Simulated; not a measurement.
# TaSe2N2: the cost of one run

Computed with an electronic-structure code (DFT PBE+D3(BJ), scalar-relativistic, plane waves, PAW, unless a step's input says otherwise).

2 further runs of the same task are left out: 2 set aside as unsound or not needed.

### Step 1. Starting point

The structure is trigonal, space group P-3m1 (No. 164). The conventional cell has a = 3.927 Å, b = 3.927 Å, c = 32.000 Å, α = 90.00°, β = 90.00°, γ = 120.00°. Around Ta (site symmetry -3m) lie 6 Se at 2.81 Å. Around Se (site symmetry 3m) lie 3 Ta at 2.81 Å.

As a file:

```xyz
3
Lattice="3.9272 0.0000 0.0000 -1.9636 3.4010 0.0000 0.0000 0.0000 32.0000" Properties=species:S:1:pos:R:3 pbc="T T T"
Ta    0.0000    0.0000   16.0000
Se    0.0000    2.2673   17.6654
Se    1.9636    1.1337   14.3346
```

### Step 8. Plan of the scan

Atoms count from 1 in the order of the input.

N2 is moved over the surface cell; relaxed at each place: the height of the adsorbate's atoms; substrate rigid; the origin of the map has the adsorbate above Se2.

The axes are (1) position of N4 along the first surface vector, from above Se2: 6 values from 0.000 to 0.833, periodic; (2) position of N4 along the second surface vector, from above Se2: 6 values from 0.000 to 0.833, periodic.

Relaxed at each point: the height of the adsorbate's atoms; substrate rigid. Points are written as (first, second).

The two vectors of the plane (Å): (3.455, 0.000, 0.000); (-1.728, 2.993, 0.000).

(The set-up runs are not shown.)

### Step 9. The run at (0/6, 0/6) of the map's two axes

File input.yaml:

```yaml
crystal:
  lattice:
    - [3.4555487125, 0.0, 0.0]
    - [-1.7277743563, 2.992592969, 0.0]
    - [0.0, 0.0, 19.9306160762]
  atoms:
    - { symbol: Ta, position: [0.0, 0.0, 0.2842515262] }
    - { symbol: Se, position: [0.3333333333, 0.6666666667, 0.3678067978] }
    - { symbol: Se, position: [0.6666666667, 0.3333333333, 0.2006962547] }
    - { symbol: "N", position: [0.3333333333, 0.6666666667, 0.4741758127] }
    - { symbol: "N", position: [0.3333333333, 0.6666666667, 0.5293672828] }
basis:
  ecutwfc: 420
kpoints:
  mp_grid: { grid: [9, 9, 1] }
hamiltonian:
  xc: pbe
  dispersion: d3bj
scf:
  occupations: { method: gaussian, width: 0.1 }
output:
  forces: true
  eigenvalues: true
relax:
  adjacent_minimum: "off"
  f_tol: 0.025
  max_steps: 16
  constraints: [{ sites: [0, 1, 2] }, { sites: [3, 4], fix: xy }]
efield:
  axis: 3
  dipole_correction: true
  ramp_width: 0.04
```

Run with:

```console
$ dft run input.yaml --threads 1 --pin off --max-ram 3072MiB --backend cpu --events-out ev --progress --plain --runs-dir out
```

**Question.** How long does this run take on 1 thread of Arm Neoverse V2, shared host, and how much memory does it need?

About 1.7 min, with a peak of 0.42 GiB.
